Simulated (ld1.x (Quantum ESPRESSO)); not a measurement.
# Pseudopotential generation for tellurium: ultrasoft, PBEsol

Aim: build the potential from the settings below, then test how well it stands in for the atom: other configurations, scattering, ghost states and the plane-wave cutoff that it needs.

Program: ld1.x (Quantum ESPRESSO) 7.5. Reference atom: PBEsol, scalar-relativistic, spherical and spin-unpolarised. All values are calculated.

## (1) The atom and the settings

Typed settings, in words:

| Quantity | Value |
| --- | --- |
| element | tellurium (Te, Z = 52) |
| type | ultrasoft |
| frozen core | [Kr] |
| valence charge | 16 |
| reference configuration | 4d10 5s2 5p4 |
| partial waves | 5s (bound): rcut 1.25, rcutus 1.70 bohr; 5s channel at 2.5 Ry: rcut 1.25, rcutus 1.70 bohr; 5p (bound): rcut 1.85, rcutus 2.35 bohr; 5p channel at 1.05 Ry: rcut 1.85, rcutus 2.35 bohr; 4d (bound): rcut 0.80, rcutus 0.95 bohr; 4d channel at 1.45 Ry: rcut 0.80, rcutus 0.95 bohr; 4f channel at 0.35 Ry: rcut 1.65, rcutus 2.15 bohr; 4f channel at 2.1 Ry: rcut 1.65, rcutus 2.15 bohr |
| local potential | all-electron potential smoothed inside 2.15 bohr (lloc = -1) |
| core correction | not asked for |
| augmentation charge | PSQ, inside the norm-conserving radii |

An earlier all-electron run gives the scale for the radii.

All-electron outer shells of the reference configuration (PBEsol, scalar-relativistic, ld1.x):

```json
{"shell": "4s", "level (eV)": "-164.15", "outermost node (bohr)": "0.38", "outermost maximum (bohr)": "0.70"}
{"shell": "4p", "level (eV)": "-114.23", "outermost node (bohr)": "0.38", "outermost maximum (bohr)": "0.74"}
{"shell": "4d", "level (eV)": "-41.59", "outermost node (bohr)": "0.36", "outermost maximum (bohr)": "0.81"}
{"shell": "5s", "level (eV)": "-15.15", "outermost node (bohr)": "0.91", "outermost maximum (bohr)": "1.80"}
{"shell": "5p", "level (eV)": "-5.97", "outermost node (bohr)": "1.00", "outermost maximum (bohr)": "2.17"}
```

## (2) Generation

The input, Te.in:

```
 &input
   title='Te', zed=52., rel=1, dft='PBESOL', iswitch=3,
   config='[Kr] 4d10 4f-2 5s2 5p4',
   nld=4, rlderiv=2.55, eminld=-5.0, emaxld=5.0, deld=0.02
 /
 &inputp
   pseudotype=3, tm=.true., lloc=-1, rcloc=2.15,
   nlcc=.false.,
   which_augfun='PSQ', rmatch_augfun_nc=.true.,
   file_pseudopw='Te.UPF', file_wfcaegen='ae.wfc', file_wfcncgen='nc.wfc', file_beta='beta', file_chi='chi', file_wfcusgen='us.wfc'
 /
8
5S  1  0   2.00   0.00  1.25  1.70  0.0
5S  1  0   0.00   2.50  1.25  1.70  0.0
5P  2  1   4.00   0.00  1.85  2.35  0.0
5P  2  1   0.00   1.05  1.85  2.35  0.0
4D  3  2  10.00   0.00  0.80  0.95  0.0
4D  3  2   0.00   1.45  0.80  0.95  0.0
4F  4  3  -2.00   0.35  1.65  2.15  0.0
4F  4  3  -2.00   2.10  1.65  2.15  0.0
 &test
   configts(1)='4d10 5s2 5p4'
 /
```

Launch:

```sh
$ ld1.x < Te.in > Te.out
```

What the program wrote to Te.out (without the banner and most projector matrices):

```text
     Program LD1 v.7.5
     --------------------------- All-electron run ----------------------------

     Te
     scalar relativistic calculation

     atomic number is 52.00
     dft =PBESOL   lsd =0 sic =0 latt =0  beta=0.20 tr2=1.0E-14
     Exchange-correlation= PBESOL
                           (   1   4  10   8   0   0   0)
     mesh =1245 r(mesh) =  99.36066 a.u. xmin = -7.00 dx = 0.01250
     1 Ry =  13.60569312 eV, c = 137.03599908

     n l     nl                  e(Ry)          e(Ha)          e(eV)
     1 0     1S 1( 2.00)     -2323.5328     -1161.7664    -31613.2740
     2 0     2S 1( 2.00)      -356.3325      -178.1662     -4848.1500
     2 1     2P 1( 6.00)      -319.9262      -159.9631     -4352.8170
     3 0     3S 1( 2.00)       -70.8929       -35.4465      -964.5471
     3 1     3P 1( 6.00)       -59.0607       -29.5303      -803.5612
     4 0     4S 1( 2.00)       -12.0645        -6.0323      -164.1460
     4 1     4P 1( 6.00)        -8.3960        -4.1980      -114.2329
     3 2     3D 1(10.00)       -41.1590       -20.5795      -559.9963
     4 2     4D 1(10.00)        -3.0567        -1.5283       -41.5880
     5 0     5S 1( 2.00)        -1.1136        -0.5568       -15.1517
     5 1     5P 1( 4.00)        -0.4386        -0.2193        -5.9677

     final scf error:  2.9E-15 reached in  25 iterations

     Etot =  -13583.173909 Ry,   -6791.586954 Ha, -184808.495841 eV

     Ekin =   14230.995860 Ry,    7115.497930 Ha,  193622.562509 eV
     Encl =  -32864.785685 Ry,  -16432.392843 Ha, -447148.188587 eV
     Eh   =    5395.808825 Ry,    2697.904413 Ha,   73413.719024 eV
     Exc  =    -345.192909 Ry,    -172.596454 Ha,   -4696.588787 eV

     normalization and overlap integrals

     s(1S/1S) =  1.000000  <r> =   0.0278  <r2> =    0.0010  r(max) =   0.0178
     s(2S/2S) =  1.000000  <r> =   0.1199  <r2> =    0.0169  r(max) =   0.1014
     s(2P/2P) =  1.000000  <r> =   0.1048  <r2> =    0.0134  r(max) =   0.0810
     s(3S/3S) =  1.000000  <r> =   0.3223  <r2> =    0.1187  r(max) =   0.2934
     s(3P/3P) =  1.000000  <r> =   0.3204  <r2> =    0.1191  r(max) =   0.2861
     s(4S/4S) =  1.000000  <r> =   0.7647  <r2> =    0.6611  r(max) =   0.7038
     s(4P/4P) =  1.000000  <r> =   0.8213  <r2> =    0.7694  r(max) =   0.7399
     s(3D/3D) =  1.000000  <r> =   0.2969  <r2> =    0.1044  r(max) =   0.2372
     s(4D/4D) =  1.000000  <r> =   0.9725  <r2> =    1.1127  r(max) =   0.8076
     s(5S/5S) =  1.000000  <r> =   2.0831  <r2> =    4.9312  r(max) =   1.7972
     s(5P/5P) =  1.000000  <r> =   2.6634  <r2> =    8.2277  r(max) =   2.1679

     ------------------------ End of All-electron run ------------------------

     --------------------- Generating US pseudopotential ---------------------

      Generating local potential from pseudized AE potential:
      Matching radius rcloc =   2.1500

      Local pseudo, rcloc= 2.168 Estimated cut-off energy=     5.30 Ry
      Wfc-us  5S rcutus= 1.688  Estimated cut-off energy=    15.14 Ry
      Wfc-us  5S rcutus= 1.688  Estimated cut-off energy=    20.62 Ry
      Wfc-us  5P rcutus= 2.337  Estimated cut-off energy=    13.92 Ry
      Wfc-us  5P rcutus= 2.337  Estimated cut-off energy=    17.66 Ry
      Wfc-us  4D rcutus= 0.950  Estimated cut-off energy=   125.75 Ry
      Wfc-us  4D rcutus= 0.950  Estimated cut-off energy=   139.05 Ry
      Wfc-us  4F rcutus= 2.168  Estimated cut-off energy=    30.53 Ry
      Wfc-us  4F rcutus= 2.168  Estimated cut-off energy=    35.06 Ry

     Q pseudized with Bessel functions
     Expected ecutrho=     678.9344 due to l1=  2   l2=  3

     ------------------- End of pseudopotential generation -------------------

     [... the all-electron block is printed once more ...]


     Computing logarithmic derivative in   2.53457
     Computing logarithmic derivative in   2.53457
     Computing the partial wave expansion
     R is outside the sphere for l=    0 j= 0.00
     R is outside the sphere for l=    0 j= 0.00
     R is outside the sphere for l=    1 j= 0.00
     R is outside the sphere for l=    1 j= 0.00
     R is outside the sphere for l=    2 j= 0.00
     R is outside the sphere for l=    2 j= 0.00
     R is outside the sphere for l=    3 j= 0.00
     R is outside the sphere for l=    3 j= 0.00

     ---------------------- Testing the pseudopotential ----------------------

     Te
     scalar relativistic calculation

     atomic number is 52.00   valence charge is 16.00
     dft =PBESOL   lsd =0 sic =0 latt =0  beta=0.20 tr2=1.0E-14
     mesh =1245 r(mesh) =  99.36066 xmin = -7.00 dx = 0.01250

     n l     nl             e AE (Ry)        e PS (Ry)    De AE-PS (Ry)
     3 2     4D   1(10.00)       -3.05666       -3.05666       -0.00000
     1 0     5S   1( 2.00)       -1.11363       -1.11363        0.00000
     2 1     5P   1( 4.00)       -0.43862       -0.43862        0.00000

     eps = 2.5E-15  iter =  3

     Etot =  -13583.173909 Ry,   -6791.586954 Ha, -184808.495841 eV
     Etotps =  -190.245976 Ry,     -95.122988 Ha,   -2588.428370 eV

     Ekin =     137.786555 Ry,      68.893278 Ha,    1874.681588 eV
     Encl =    -373.572083 Ry,    -186.786041 Ha,   -5082.707114 eV
     Ehrt =     161.759354 Ry,      80.879677 Ha,    2200.848135 eV
     Ecxc =     -19.618575 Ry,      -9.809288 Ha,    -266.924316 eV
     Epseu=     -96.601228 Ry,     -48.300614 Ha,   -1314.326662 eV

     ---------------------- End of pseudopotential test ----------------------
```

Wall time 3 s (1 thread of Neoverse-V1, shared host). This counts the later configuration tests of the new file too.

All-electron and pseudo partial waves u(r) = r·R(r), from the program's wave files:

```csv
r (bohr),4d AE,4d PS
0.118,-0.4404,0.0209
0.235,-0.5384,0.1461
0.353,-0.0554,0.4021
0.470,0.4899,0.7128
0.588,0.8743,0.9710
0.705,1.0643,1.1025
0.822,1.1092,1.1172
0.940,1.0634,1.0634
1.058,0.9694,0.9694
1.175,0.8568,0.8568
1.292,0.7413,0.7413
1.410,0.6313,0.6313
1.528,0.5319,0.5319
1.645,0.4455,0.4455
1.763,0.3705,0.3705
1.880,0.3073,0.3073
1.998,0.2536,0.2536
2.115,0.2091,0.2091
2.232,0.1720,0.1720
2.350,0.1411,0.1411
2.468,0.1155,0.1155
2.585,0.0946,0.0946
2.702,0.0774,0.0774
2.820,0.0632,0.0632
2.938,0.0515,0.0515
3.055,0.0421,0.0421
```

## (3) Testing the new file in other configurations

The input, Te.test.in:

```
 &input
   title='Te', zed=52., rel=1, dft='PBESOL', iswitch=2,
   config='[Kr] 4d10 4f-2 5s2 5p4'
 /
 &test
   file_pseudo='Te.UPF', nconf=8,
   configts(1)='4d10 5s2 5p4',
   configts(2)='4d10 5s2 5p3',
   configts(3)='4d10 5s2 5p2',
   configts(4)='4d10 5s2 5p1',
   configts(5)='4d10 5s0 5p6',
   configts(6)='4d10 5s1 5p4',
   configts(7)='4d10 5s1 5p5',
   configts(8)='4d10 5s2 5p0'
 /
```

Launch:

```sh
$ ld1.x < Te.test.in > Te.test.out
```

Te.test.out, the pseudopotential blocks:

```text
     ---------------------- Testing the pseudopotential ----------------------

     Te
     scalar relativistic calculation

     atomic number is 52.00   valence charge is 16.00
     dft =PBESOL   lsd =0 sic =0 latt =0  beta=0.20 tr2=1.0E-14
     mesh =1245 r(mesh) =  99.36066 xmin = -7.00 dx = 0.01250

     n l     nl             e AE (Ry)        e PS (Ry)    De AE-PS (Ry)
     3 2     4D   1(10.00)       -3.05666       -3.05666       -0.00000
     1 0     5S   1( 2.00)       -1.11363       -1.11363        0.00000
     2 1     5P   1( 4.00)       -0.43862       -0.43862        0.00000

     eps = 2.5E-15  iter =  3

     Etot =  -13583.173909 Ry,   -6791.586954 Ha, -184808.495841 eV
     Etotps =  -190.245976 Ry,     -95.122988 Ha,   -2588.428370 eV

     Ekin =     137.786555 Ry,      68.893278 Ha,    1874.681588 eV
     Encl =    -373.572083 Ry,    -186.786041 Ha,   -5082.707114 eV
     Ehrt =     161.759354 Ry,      80.879677 Ha,    2200.848134 eV
     Ecxc =     -19.618575 Ry,      -9.809288 Ha,    -266.924316 eV
     Epseu=     -96.601228 Ry,     -48.300614 Ha,   -1314.326662 eV

     ---------------------- End of pseudopotential test ----------------------

     ---------------------- Testing the pseudopotential ----------------------

     Te
     [...]
     n l     nl             e AE (Ry)        e PS (Ry)    De AE-PS (Ry)
     3 2     4D   1(10.00)       -3.72087       -3.72001       -0.00086
     1 0     5S   1( 2.00)       -1.72772       -1.72768       -0.00004
     2 1     5P   1( 3.00)       -1.00816       -1.00821        0.00005

     eps = 5.7E-15  iter =  9

     Etot =  -13582.457072 Ry,   -6791.228536 Ha, -184798.742778 eV
     Etotps =  -189.528937 Ry,     -94.764469 Ha,   -2578.672556 eV
     dEtot_ae =       0.716837 Ry
     dEtot_ps =       0.717039 Ry,   Delta E=      -0.000202 Ry

     [...]
     ---------------------- End of pseudopotential test ----------------------

     ---------------------- Testing the pseudopotential ----------------------

     Te
     [...]
     n l     nl             e AE (Ry)        e PS (Ry)    De AE-PS (Ry)
     3 2     4D   1(10.00)       -4.47959       -4.47723       -0.00235
     1 0     5S   1( 2.00)       -2.41080       -2.41068       -0.00012
     2 1     5P   1( 2.00)       -1.64323       -1.64332        0.00009

     eps = 5.5E-15  iter = 10

     Etot =  -13581.136391 Ry,   -6790.568195 Ha, -184780.773992 eV
     Etotps =  -188.207826 Ry,     -94.103913 Ha,   -2560.697930 eV
     dEtot_ae =       2.037518 Ry
     dEtot_ps =       2.038150 Ry,   Delta E=      -0.000631 Ry

     [...]
     ---------------------- End of pseudopotential test ----------------------

     ---------------------- Testing the pseudopotential ----------------------

     Te
     [...]
     n l     nl             e AE (Ry)        e PS (Ry)    De AE-PS (Ry)
     3 2     4D   1(10.00)       -5.31472       -5.30987       -0.00485
     1 0     5S   1( 2.00)       -3.14526       -3.14482       -0.00044
     2 1     5P   1( 1.00)       -2.32733       -2.32723       -0.00010

     eps = 9.6E-15  iter = 13

     Etot =  -13579.155171 Ry,   -6789.577586 Ha, -184753.818130 eV
     Etotps =  -186.226040 Ry,     -93.113020 Ha,   -2533.734345 eV
     dEtot_ae =       4.018738 Ry
     dEtot_ps =       4.019937 Ry,   Delta E=      -0.001199 Ry

     [...]
     ---------------------- End of pseudopotential test ----------------------

     ---------------------- Testing the pseudopotential ----------------------

     Te
     [...]
     n l     nl             e AE (Ry)        e PS (Ry)    De AE-PS (Ry)
     3 2     4D   1(10.00)       -3.25005       -3.26733        0.01728  !
     1 0     5S   1( 0.00)       -1.22087       -1.22425        0.00339
     2 1     5P   1( 6.00)       -0.51712       -0.51733        0.00022

     eps = 1.3E-15  iter = 12

     Etot =  -13581.794612 Ry,   -6790.897306 Ha, -184789.729551 eV
     Etotps =  -188.863566 Ry,     -94.431783 Ha,   -2569.619717 eV
     dEtot_ae =       1.379297 Ry
     dEtot_ps =       1.382411 Ry,   Delta E=      -0.003114 Ry

     [...]
     ---------------------- End of pseudopotential test ----------------------

     ---------------------- Testing the pseudopotential ----------------------

     Te
     [...]
     n l     nl             e AE (Ry)        e PS (Ry)    De AE-PS (Ry)
     3 2     4D   1(10.00)       -3.82104       -3.82893        0.00789  !
     1 0     5S   1( 1.00)       -1.78516       -1.78685        0.00170
     2 1     5P   1( 4.00)       -1.05345       -1.05353        0.00008

     eps = 1.1E-15  iter = 11

     Etot =  -13581.731441 Ry,   -6790.865720 Ha, -184788.870063 eV
     Etotps =  -188.802518 Ry,     -94.401259 Ha,   -2568.789125 eV
     dEtot_ae =       1.442468 Ry
     dEtot_ps =       1.443458 Ry,   Delta E=      -0.000990 Ry

     [...]
     ---------------------- End of pseudopotential test ----------------------

     ---------------------- Testing the pseudopotential ----------------------

     Te
     [...]
     n l     nl             e AE (Ry)        e PS (Ry)    De AE-PS (Ry)
     3 2     4D   1(10.00)       -3.15546       -3.16338        0.00792  !
     1 0     5S   1( 1.00)       -1.16895       -1.17044        0.00149
     2 1     5P   1( 5.00)       -0.47910       -0.47911        0.00002

     eps = 8.8E-15  iter = 15

     Etot =  -13582.491441 Ry,   -6791.245721 Ha, -184799.210392 eV
     Etotps =  -189.562743 Ry,     -94.781371 Ha,   -2579.132509 eV
     dEtot_ae =       0.682468 Ry
     dEtot_ps =       0.683233 Ry,   Delta E=      -0.000765 Ry

     [...]
     ---------------------- End of pseudopotential test ----------------------

     ---------------------- Testing the pseudopotential ----------------------

     Te
     [...]
     n l     nl             e AE (Ry)        e PS (Ry)    De AE-PS (Ry)
     3 2     4D   1(10.00)       -6.21503       -6.20592       -0.00911  !
     1 0     5S   1( 2.00)       -3.91848       -3.91672       -0.00176
     2 1     5P   1( 0.00)       -3.04816       -3.04680       -0.00136

     eps = 3.2E-16  iter = 12

     Etot =  -13576.470756 Ry,   -6788.235378 Ha, -184717.294797 eV
     Etotps =  -183.541472 Ry,     -91.770736 Ha,   -2497.208944 eV
     dEtot_ae =       6.703153 Ry
     dEtot_ps =       6.704504 Ry,   Delta E=      -0.001351 Ry

     [...]
     ---------------------- End of pseudopotential test ----------------------
```

Energies count from the reference configuration 4d10 5s2 5p4; the error is all-electron less pseudo. The frozen-core shift comes from a second all-electron run, not shown, with the core orbitals held at their reference shape; it is that run's ΔE less the relaxed one.

| valence configuration | charge | ΔE all-electron (eV) | error AE − PS (meV) | frozen-core shift (meV) |
| --- | --- | --- | --- | --- |
| 4d10 5s2 5p3 | +1 | 9.753 | -2.7 | +1.9 |
| 4d10 5s2 5p2 | +2 | 27.722 | -8.6 | +6.3 |
| 4d10 5s2 5p1 | +3 | 54.678 | -16 | +15 |
| 4d10 5s0 5p6 | 0 | 18.766 | -42 | +1.9 |
| 4d10 5s1 5p4 | +1 | 19.626 | -13 | +2.7 |
| 4d10 5s1 5p5 | 0 | 9.285 | -10 | +0.5 |
| 4d10 5s2 5p0 | +4 | 91.201 | -18 | +32 |

## (4) Scattering by logarithmic derivatives

Taken from the files of the generation run. The phase is arctan(r·u′/u) with u = r·R, unwrapped, with energies in Ry. A pole is an energy at which the radial function vanishes at the test radius. The pseudo phase is shifted by a multiple of π to meet the all-electron one at the reference energy. Levels narrower than the energy grid can be missing from the poles. The last column is the largest difference on the grid between −1 and +1 Ry.

| channel | radius (bohr) | reference (Ry) | poles AE | poles PS | window around the reference with phases within 0.05 rad (Ry) | largest difference near zero (rad) |
| --- | --- | --- | --- | --- | --- | --- |
| s | 2.54 | -1.11 | 0.05 | 0.02, 0.15 | below 0.1 | 3.141 |
| p | 2.54 | -0.44 | 1.41 | 1.41 | below 4.3 | 0.000 |
| d | 2.54 | -3.06 | -3.02, 3.79 | -3.02, 3.79 | the whole range | 0.000 |
| f | 2.54 | 0.35 | 2.36 | 2.36 | below 3.6 | 0.001 |

Phases (rad) along the scan:

```csv
E (Ry),s AE,s PS,f AE,f PS
-5.00,1.360,1.360,1.408,1.409
-4.48,1.341,1.341,1.401,1.401
-3.96,1.316,1.315,1.392,1.393
-3.44,1.279,1.279,1.382,1.382
-2.92,1.220,1.220,1.370,1.370
-2.40,1.107,1.106,1.355,1.355
-1.88,0.792,0.791,1.336,1.336
-1.36,-0.445,-0.445,1.311,1.312
-0.84,-1.280,-1.280,1.277,1.277
-0.32,-1.496,-1.497,1.225,1.226
0.20,-1.595,-4.731,1.135,1.135
0.72,-1.660,-4.801,0.927,0.927
1.24,-1.716,-4.858,0.108,0.111
1.76,-1.776,-4.918,-1.189,-1.189
2.28,-1.855,-4.996,-1.541,-1.541
2.80,-1.979,-5.121,-1.715,-1.712
3.32,-2.233,-5.374,-1.907,-1.889
3.84,-2.896,-6.029,-2.370,-2.241
4.36,-3.843,-6.976,-3.712,-3.277
4.88,-4.263,-7.399,-4.325,-4.133
```

## (5) Plane-wave convergence, by spherical Bessel functions

A separate test, outside the generator: the pseudo-atom's Hamiltonian at the reference potential is diagonalised in spherical Bessel functions j_l(qr) that vanish at 20 bohr, with q² up to the cutoff.

All-electron valence levels (Ry): 5s -1.1136, 5p -0.4386, 4d -3.0567. The lowest levels of each channel (Ry) by cutoff; the last column sums, over occupied levels, occupation times the distance from the level at 400 Ry. A positive value at high cutoff is not a bound level.

```csv
cutoff (Ry),s #1,p #1,d #1,f #1,Σ f·Δε (mRy)
8,-1.0879,-0.4370,-0.1109,0.1133,29517.6
25,-1.1132,-0.4386,-1.2747,0.1133,17822.8
50,-1.1137,-0.4387,-2.5728,0.1133,4840.9
100,-1.1137,-0.4387,-3.0476,0.1133,92.4
140,-1.1137,-0.4387,-3.0559,0.1133,9.6
180,-1.1137,-0.4387,-3.0564,0.1133,4.5
300,-1.1137,-0.4387,-3.0568,0.1133,0.3
400,-1.1137,-0.4387,-3.0568,0.1133,0.0
```

The sum stays within 10 mRy from 140 Ry and within 1 mRy from 300 Ry. The sum leaves out empty levels, which can need more. Ghost test: no level below the all-electron spectrum of its channel (s, p, d, f tested).

## (6) Outcome

```
                                                quantity                      value
               cutoffs for 10 and 1 mRy, occupied levels          140 Ry and 300 Ry
                                            bound ghosts                 none found
                            largest test error (AE − PS)  -42 meV, for 4d10 5s0 5p6
largest phase difference near zero energy, channels read                  3.141 rad
         lowest eigenvalue of the overlap (Bessel basis)                  0.532 (p)
               density cutoff estimated by the generator                     679 Ry
```

What this shows: The worst unpolarised test, 4d10 5s0 5p6, is off by 42 meV on 18.8 eV; by total energies transferability rates as fair. Freezing the core alone would shift it much less, so the error comes from the pseudisation. The potential is very hard: the looser tolerance needs 140 Ry. The slowest occupied level is 4d: taken alone it needs 140 Ry to come within 1 mRy, against 18 Ry for 5s. It is free of bound ghosts as far as tested. Near zero energy the largest phase difference among the channels read is 3.14 rad, in the s channel. A step near π is an extra or missing state, not a misfit of shape. All of this concerns the isolated atom, not yet a solid.
